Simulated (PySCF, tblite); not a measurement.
# C₂H₆PSi+: dynamics, then NMR shifts and electronic excitations on frames, part 2 of 2

tblite 0.8.0 and PySCF 2.14.0. Atoms count from 0. Earlier steps stand in the parts before.

**8. Ultraviolet spectrum: 625 fs, PBE0/def2-SVPD**

What the job is given:

```
{"job": {"kind": "uv", "xc": "PBE0", "basis": "def2-SVPD", "nstates": 5, "ntriplets": 0}, "charge": 1, "multiplicity": 1}
C      2.532000    -0.336900     0.166600
C      1.495500    -0.226600     0.827300
Si    -0.126700     0.730400     1.090800
P     -1.162700    -1.510000    -0.071700
H      3.246000    -0.672900    -0.555000
H     -0.248600     1.095800     2.511600
H     -0.665700     1.275200    -0.134200
H     -2.502700    -1.847100    -0.189300
H     -0.675100    -1.883300    -1.301500
H     -0.880500    -2.639400     0.520800
```

With the program's defaults for keys left out, this is: TDDFT PBE0/def2-SVPD, vertical, gas phase, core orbitals frozen in the response.

What it wrote:

```text
coarse grid: 9144 points
cycle   1  E = -709.5374662595  dE =  3.432e-01  |g| = 3.500e-01  |ddm| = 3.901e+00
cycle   2  E = -709.5214052575  dE =  1.606e-02  |g| = 4.079e-01  |ddm| = 1.593e+00
cycle   3  E = -709.5767966445  dE = -5.539e-02  |g| = 9.604e-02  |ddm| = 1.069e+00
cycle   4  E = -709.5783824018  dE = -1.586e-03  |g| = 6.293e-02  |ddm| = 1.886e-01
cycle   5  E = -709.5793889426  dE = -1.007e-03  |g| = 9.176e-03  |ddm| = 8.585e-02
cycle   6  E = -709.5794170178  dE = -2.808e-05  |g| = 1.545e-03  |ddm| = 2.287e-02
cycle   7  E = -709.5794179683  dE = -9.505e-07  |g| = 2.554e-04  |ddm| = 3.959e-03
final grid: 78504 points
cycle   8  E = -709.6647192268  dE = -1.027e-05  |g| = 3.109e-03  |ddm| = 5.053e-02
cycle   9  E = -709.6647183716  dE =  8.552e-07  |g| = 3.523e-03  |ddm| = 1.314e-02
cycle  10  E = -709.6647223672  dE = -3.996e-06  |g| = 7.591e-04  |ddm| = 7.962e-03
cycle  11  E = -709.6647225206  dE = -1.534e-07  |g| = 1.753e-04  |ddm| = 1.206e-03
cycle  12  E = -709.6647225283  dE = -7.670e-09  |g| = 3.232e-05  |ddm| = 2.765e-04
cycle  13  E = -709.6647225287  dE = -3.777e-10  |g| = 8.473e-06  |ddm| = 8.754e-05
converged SCF energy = -709.6647225287

Static polarisability (au): isotropic 73.401, principal 53.327 76.724 90.152

Singlet excitations
state   eV       nm        f      main configurations
  1   4.0888    303.2   0.00126   H-1->L 0.75, H->L 0.22
  2   4.3851    282.7   0.05678   H->L 0.73, H-1->L 0.22
  3   5.6243    220.4   0.00250   H->L+1 0.50, H->L+2 0.28
  4   5.9450    208.6   0.00498   H->L+2 0.30, H-1->L+2 0.28, H-1->L+1 0.15
  5   6.0144    206.1   0.00695   H-1->L+1 0.46, H-1->L+2 0.26, H-1->L+3 0.10
```

Run time: 6.8 s. Hardware: 1 thread of Intel Xeon Platinum 8488C, shared host; peak memory 0.57 GiB.

In short: HOMO -12.82 eV, LUMO -7.42 eV; lowest singlet 4.09 eV.

**9. Shielding tensors: 800 fs, PBE0/pcSseg-1**

What the job is given:

```
{"job": {"kind": "nmr", "xc": "PBE0", "basis": "pcSseg-1", "pop": false}, "charge": 1, "multiplicity": 1}
C      2.225800    -0.142900    -0.193900
C      1.432100     0.331200     0.597900
Si    -0.175500     0.797000     1.308800
P     -1.442000    -0.984700     0.551000
H      3.068300    -0.206900    -0.752700
H     -0.219100     0.453200     2.762000
H     -0.810900     1.899500     0.556100
H     -2.673800    -1.459900     0.773500
H     -1.690100    -1.005200    -0.872900
H     -0.719700    -2.262500     0.748200
```

Level: GIAO PBE0/pcSseg-1 NMR shielding, non-relativistic, gas phase.

What it wrote:

```text
coarse grid: 9144 points
cycle   1  E = -709.8446174687  dE =  4.812e-01  |g| = 3.689e-01  |ddm| = 2.801e+00
cycle   2  E = -709.8346033512  dE =  1.001e-02  |g| = 4.083e-01  |ddm| = 9.995e-01
cycle   3  E = -709.8830529546  dE = -4.845e-02  |g| = 9.352e-02  |ddm| = 6.111e-01
cycle   4  E = -709.8846197673  dE = -1.567e-03  |g| = 5.637e-02  |ddm| = 9.876e-02
cycle   5  E = -709.8854149424  dE = -7.952e-04  |g| = 6.630e-03  |ddm| = 4.112e-02
cycle   6  E = -709.8854265164  dE = -1.157e-05  |g| = 1.170e-03  |ddm| = 8.497e-03
cycle   7  E = -709.8854269114  dE = -3.950e-07  |g| = 2.434e-04  |ddm| = 1.978e-03
final grid: 78504 points
cycle   8  E = -709.9108087496  dE = -1.452e-05  |g| = 3.590e-03  |ddm| = 1.673e-02
cycle   9  E = -709.9108081845  dE =  5.651e-07  |g| = 3.827e-03  |ddm| = 9.040e-03
cycle  10  E = -709.9108123010  dE = -4.117e-06  |g| = 9.020e-04  |ddm| = 4.912e-03
cycle  11  E = -709.9108124947  dE = -1.937e-07  |g| = 3.131e-04  |ddm| = 8.234e-04
cycle  12  E = -709.9108125187  dE = -2.403e-08  |g| = 4.041e-05  |ddm| = 2.279e-04
cycle  13  E = -709.9108125191  dE = -4.087e-10  |g| = 5.568e-06  |ddm| = 5.565e-05
converged SCF energy = -709.9108125191

GIAO shielding tensors (ppm)
atom      isotropic    diamagn.    paramagn.     s11        s22        s33       span
  0 C       54.690     257.597    -202.906    -45.442    -26.370    235.884    281.326
  1 C      106.633     270.471    -163.837     10.327     27.874    281.700    271.373
  2 Si     425.738     878.713    -452.975    399.662    410.522    467.030     67.367
  3 P      503.389     969.235    -465.846    466.029    478.036    566.103    100.074
  4 H       29.289      30.908      -1.620     23.855     24.917     39.094     15.239
  5 H       25.510      25.437       0.073     21.789     23.488     31.253      9.464
  6 H       25.455      26.637      -1.183     21.931     23.371     31.062      9.131
  7 H       27.427      28.007      -0.580     22.903     23.090     36.288     13.384
  8 H       25.753      29.172      -3.418     21.537     22.743     32.979     11.443
  9 H       25.251      27.352      -2.101     20.824     22.553     32.374     11.550
```

It took 5.9 s on 1 thread of Intel Xeon Platinum 8488C, shared host; peak memory 0.52 GiB.

Key values: δ C0 132.2, C1 80.3, Si2 -76.6, P3 -185.0, H9 6.47, H6 6.26 ppm.

**10. TDDFT and polarisability: 800 fs, PBE0/def2-SVPD**

Settings changed since step 9:

```diff
@@ -1,2 +1,2 @@
-{"job": {"kind": "nmr", "xc": "PBE0", "basis": "pcSseg-1", "pop": false}, "charge": 1, "multiplicity": 1}
+{"job": {"kind": "uv", "xc": "PBE0", "basis": "def2-SVPD", "nstates": 5, "ntriplets": 0}, "charge": 1, "multiplicity": 1}
 C      2.225800    -0.142900    -0.193900
```

Level: TDDFT PBE0/def2-SVPD, vertical, gas phase, core orbitals frozen in the response.

What it wrote:

```text
coarse grid: 9144 points
cycle   1  E = -709.5723130590  dE =  4.599e-01  |g| = 3.446e-01  |ddm| = 4.430e+00
cycle   2  E = -709.5636046883  dE =  8.708e-03  |g| = 3.780e-01  |ddm| = 1.467e+00
cycle   3  E = -709.6094145474  dE = -4.581e-02  |g| = 8.899e-02  |ddm| = 8.924e-01
cycle   4  E = -709.6107469834  dE = -1.332e-03  |g| = 5.863e-02  |ddm| = 1.624e-01
cycle   5  E = -709.6116292342  dE = -8.823e-04  |g| = 5.989e-03  |ddm| = 7.011e-02
cycle   6  E = -709.6116405476  dE = -1.131e-05  |g| = 1.279e-03  |ddm| = 1.486e-02
cycle   7  E = -709.6116411249  dE = -5.773e-07  |g| = 2.542e-04  |ddm| = 3.394e-03
final grid: 78504 points
cycle   8  E = -709.6975850631  dE = -1.249e-05  |g| = 3.473e-03  |ddm| = 5.562e-02
cycle   9  E = -709.6975844591  dE =  6.040e-07  |g| = 3.735e-03  |ddm| = 1.462e-02
cycle  10  E = -709.6975888686  dE = -4.410e-06  |g| = 8.269e-04  |ddm| = 8.125e-03
cycle  11  E = -709.6975890485  dE = -1.800e-07  |g| = 2.108e-04  |ddm| = 1.162e-03
cycle  12  E = -709.6975890598  dE = -1.129e-08  |g| = 3.332e-05  |ddm| = 3.139e-04
cycle  13  E = -709.6975890602  dE = -3.776e-10  |g| = 5.330e-06  |ddm| = 7.480e-05
converged SCF energy = -709.6975890602

Static polarisability (au): isotropic 68.649, principal 55.285 68.348 82.313

Singlet excitations
state   eV       nm        f      main configurations
  1   4.8079    257.9   0.00088   H->L 0.95
  2   5.5280    224.3   0.05157   H-1->L 0.77, H->L+4 0.10
  3   6.2407    198.7   0.00300   H-1->L+1 0.57, H-1->L+4 0.22, H-1->L+3 0.14
  4   6.4189    193.2   0.01033   H->L+1 0.86
  5   6.6254    187.1   0.00955   H->L+2 0.79
```

Wall time 6.5 s (1 thread of Intel Xeon Platinum 8488C, shared host); peak memory 0.58 GiB.

In short: HOMO -12.99 eV, LUMO -6.52 eV; lowest singlet 4.81 eV.

**11. Shielding tensors: 1000 fs, PBE0/pcSseg-1**

What the job is given:

```
{"job": {"kind": "nmr", "xc": "PBE0", "basis": "pcSseg-1", "pop": false}, "charge": 1, "multiplicity": 1}
C      1.192900     1.073200    -0.769000
C      0.374200     1.202500     0.059300
Si    -0.870400     0.944100     1.389700
P     -1.817700    -1.158300     0.413600
H      1.774300     1.061900    -1.661100
H     -0.550100     0.432600     2.639000
H     -1.965700     1.821200     1.264900
H     -2.806100    -2.112800     0.619200
H     -2.264000    -0.630200    -0.809200
H     -0.670800    -1.819400    -0.295300
```

Level: GIAO PBE0/pcSseg-1 NMR shielding, non-relativistic, gas phase.

What it wrote:

```text
coarse grid: 9144 points
cycle   1  E = -709.8362170595  dE =  4.751e-01  |g| = 4.033e-01  |ddm| = 2.814e+00
cycle   2  E = -709.8172533208  dE =  1.896e-02  |g| = 4.626e-01  |ddm| = 1.054e+00
cycle   3  E = -709.8800628367  dE = -6.281e-02  |g| = 9.029e-02  |ddm| = 6.281e-01
cycle   4  E = -709.8814996602  dE = -1.437e-03  |g| = 5.825e-02  |ddm| = 1.007e-01
cycle   5  E = -709.8823266855  dE = -8.270e-04  |g| = 8.108e-03  |ddm| = 4.474e-02
cycle   6  E = -709.8823444374  dE = -1.775e-05  |g| = 1.256e-03  |ddm| = 9.840e-03
cycle   7  E = -709.8823449254  dE = -4.881e-07  |g| = 2.464e-04  |ddm| = 2.157e-03
final grid: 78504 points
cycle   8  E = -709.9069117660  dE = -1.481e-05  |g| = 3.381e-03  |ddm| = 1.913e-02
cycle   9  E = -709.9069109994  dE =  7.666e-07  |g| = 3.740e-03  |ddm| = 8.292e-03
cycle  10  E = -709.9069150375  dE = -4.038e-06  |g| = 6.766e-04  |ddm| = 4.470e-03
cycle  11  E = -709.9069151344  dE = -9.693e-08  |g| = 3.194e-04  |ddm| = 6.872e-04
cycle  12  E = -709.9069151596  dE = -2.523e-08  |g| = 3.655e-05  |ddm| = 2.274e-04
cycle  13  E = -709.9069151600  dE = -3.577e-10  |g| = 5.827e-06  |ddm| = 5.383e-05
converged SCF energy = -709.9069151600

GIAO shielding tensors (ppm)
atom      isotropic    diamagn.    paramagn.     s11        s22        s33       span
  0 C       63.173     258.970    -195.797    -25.903    -17.733    233.153    259.056
  1 C      113.117     268.190    -155.073     26.951     32.937    279.462    252.511
  2 Si     369.949     879.078    -509.129    340.235    367.710    401.903     61.668
  3 P      501.419     969.669    -468.250    423.550    530.659    550.048    126.498
  4 H       28.036      30.377      -2.341     23.159     23.727     37.221     14.062
  5 H       26.855      27.921      -1.066     22.978     24.890     32.697      9.719
  6 H       26.812      27.470      -0.659     23.256     24.482     32.697      9.441
  7 H       26.513      27.017      -0.504     21.798     21.999     35.743     13.945
  8 H       26.906      30.397      -3.492     22.708     24.629     33.380     10.672
  9 H       25.234      28.713      -3.479     20.883     23.052     31.768     10.885
```

Run time: 5.9 s. Hardware: 1 thread of Intel Xeon Platinum 8488C, shared host; peak memory 0.52 GiB.

Key values: δ C0 123.8, C1 73.8, Si2 -20.8, P3 -183.0, H9 6.48, H7 5.20 ppm.

**12. TDDFT and polarisability: 1000 fs, PBE0/def2-SVPD**

Settings changed since step 11:

```diff
@@ -1,2 +1,2 @@
-{"job": {"kind": "nmr", "xc": "PBE0", "basis": "pcSseg-1", "pop": false}, "charge": 1, "multiplicity": 1}
+{"job": {"kind": "uv", "xc": "PBE0", "basis": "def2-SVPD", "nstates": 5, "ntriplets": 0}, "charge": 1, "multiplicity": 1}
 C      1.192900     1.073200    -0.769000
```

With the program's defaults for keys left out, this is: TDDFT PBE0/def2-SVPD, vertical, gas phase, core orbitals frozen in the response.

What it wrote:

```text
coarse grid: 9144 points
cycle   1  E = -709.5635684188  dE =  4.534e-01  |g| = 3.758e-01  |ddm| = 5.669e+00
cycle   2  E = -709.5475385921  dE =  1.603e-02  |g| = 4.259e-01  |ddm| = 1.705e+00
cycle   3  E = -709.6056487931  dE = -5.811e-02  |g| = 8.570e-02  |ddm| = 9.170e-01
cycle   4  E = -709.6069059181  dE = -1.257e-03  |g| = 5.842e-02  |ddm| = 1.726e-01
cycle   5  E = -709.6077616593  dE = -8.557e-04  |g| = 7.065e-03  |ddm| = 8.891e-02
cycle   6  E = -709.6077773547  dE = -1.570e-05  |g| = 1.397e-03  |ddm| = 1.876e-02
cycle   7  E = -709.6077780978  dE = -7.430e-07  |g| = 2.651e-04  |ddm| = 3.807e-03
final grid: 78504 points
cycle   8  E = -709.6927842638  dE = -1.179e-05  |g| = 3.303e-03  |ddm| = 7.267e-02
cycle   9  E = -709.6927834660  dE =  7.978e-07  |g| = 3.666e-03  |ddm| = 1.356e-02
cycle  10  E = -709.6927877905  dE = -4.325e-06  |g| = 6.447e-04  |ddm| = 7.454e-03
cycle  11  E = -709.6927878953  dE = -1.047e-07  |g| = 2.198e-04  |ddm| = 1.095e-03
cycle  12  E = -709.6927879075  dE = -1.224e-08  |g| = 3.131e-05  |ddm| = 4.149e-04
cycle  13  E = -709.6927879079  dE = -3.579e-10  |g| = 5.249e-06  |ddm| = 7.640e-05
converged SCF energy = -709.6927879079

Static polarisability (au): isotropic 69.071, principal 51.469 70.342 85.402

Singlet excitations
state   eV       nm        f      main configurations
  1   4.9304    251.5   0.00003   H->L 0.97
  2   5.5015    225.4   0.10327   H-1->L 0.87
  3   6.4812    191.3   0.00096   H-1->L+2 0.47, H-1->L+1 0.26, H-1->L+3 0.23
  4   6.7838    182.8   0.01355   H->L+1 0.92
  5   6.8591    180.8   0.00428   H-1->L+1 0.65, H-1->L+2 0.14, H-1->L+3 0.08
```

Run time: 6.8 s. Hardware: 1 thread of Intel Xeon Platinum 8488C, shared host; peak memory 0.58 GiB.

In short: HOMO -13.30 eV, LUMO -6.88 eV; lowest singlet 4.93 eV.

**13. Run by run: NMR shifts**

Shifts (ppm) of some atoms, chosen among heavy atoms and hydrogens apart, with basis size and wall time:

```csv
frame,C0,C1,H7,H6,H9,Si2,P3,functions,time
250 fs,128.2,80.3,6.82,5.82,4.67,-1.8,-171.3,112,9.1 s
425 fs,130.5,72.9,3.81,6.31,4.18,-51.2,-183.6,112,5.5 s
625 fs,132.5,92.4,4.28,7.19,2.52,10.3,-200.3,112,5.7 s
800 fs,132.2,80.3,4.29,6.26,6.47,-76.6,-185.0,112,5.9 s
1000 fs,123.8,73.8,5.20,4.91,6.48,-20.8,-183.0,112,5.9 s
```

**14. Side by side: electronic excitations**

Excitations and ground-state properties, with basis size and wall time:

```csv
frame,lowest singlet (eV),brightest (eV),f,gap (eV),α (Å³),functions,time
250 fs,4.52,5.02,0.091,5.91,10.70,136,9.6 s
425 fs,5.11,6.50,0.056,6.59,10.18,136,6.5 s
625 fs,4.09,4.39,0.057,5.39,10.88,136,6.8 s
800 fs,4.81,5.53,0.052,6.47,10.17,136,6.5 s
1000 fs,4.93,5.50,0.103,6.42,10.24,136,6.8 s
```

**15. What came out**

This closing draws on all 2 parts.

| quantity | value |
| --- | --- |
| thermostat | 600 K |
| mean temperature, second half | 574 K |
| mean potential energy above the minimum | 0.57 eV |
| 13C shifts against TMS (PBE0/pcSseg-1, 250 fs) | 128.2, 80.3 ppm |
| 1H shifts against TMS (PBE0/pcSseg-1, 250 fs) | 6.82, 5.82, 5.56, 4.67, 4.59, 4.11 ppm |
| 29Si shifts against TMS (PBE0/pcSseg-1, 250 fs) | -1.8 ppm |
| 31P shifts against H3PO4 (PBE0/pcSseg-1, 250 fs) | -171.3 ppm |
| lowest singlet (PBE0/def2-SVPD, 250 fs) | 4.52 eV (274 nm), f = 0.000 |
| brightest single state of those computed | state 2, 5.02 eV, f = 0.091 |
| range of the shift of Si2 | -76.6 to 10.3 ppm |
| range of the lowest singlet | 4.09 to 5.11 eV |

In the second half the potential energy averages 0.57 eV above the minimum; equipartition over 24 harmonic modes at 600 K would give 0.62 eV. With 10 atoms the temperature swings widely (260 to 830 K). Shifts at one fixed geometry are not the observed spectrum, which averages over the motion. In the first frame run (250 fs): Shielding is most anisotropic at C1 (span 269 ppm, paramagnetic term -158 ppm). At PBE0/pcSseg-1, counted by nearest atom on the grid, the HOMO lies on C0, C1 about 45 % each, the LUMO on Si2 36 %; P3 16 %. The lowest singlet, at 4.52 eV, is HOMO→LUMO 0.97 and is dark; of the 5 states computed, the strongest absorption comes from state 2 at 5.02 eV. Across the 5 runs the shift of Si2 moves most, between -76.6 (800 fs) and 10.3 ppm (625 fs). The lowest singlet runs from 4.09 eV (625 fs) to 5.11 eV (425 fs), while the orbital gap spans 5.39 to 6.59 eV. The lowest state need not be the same one in every run. The runs solved for a few states only, so the brightest column depends on that window.
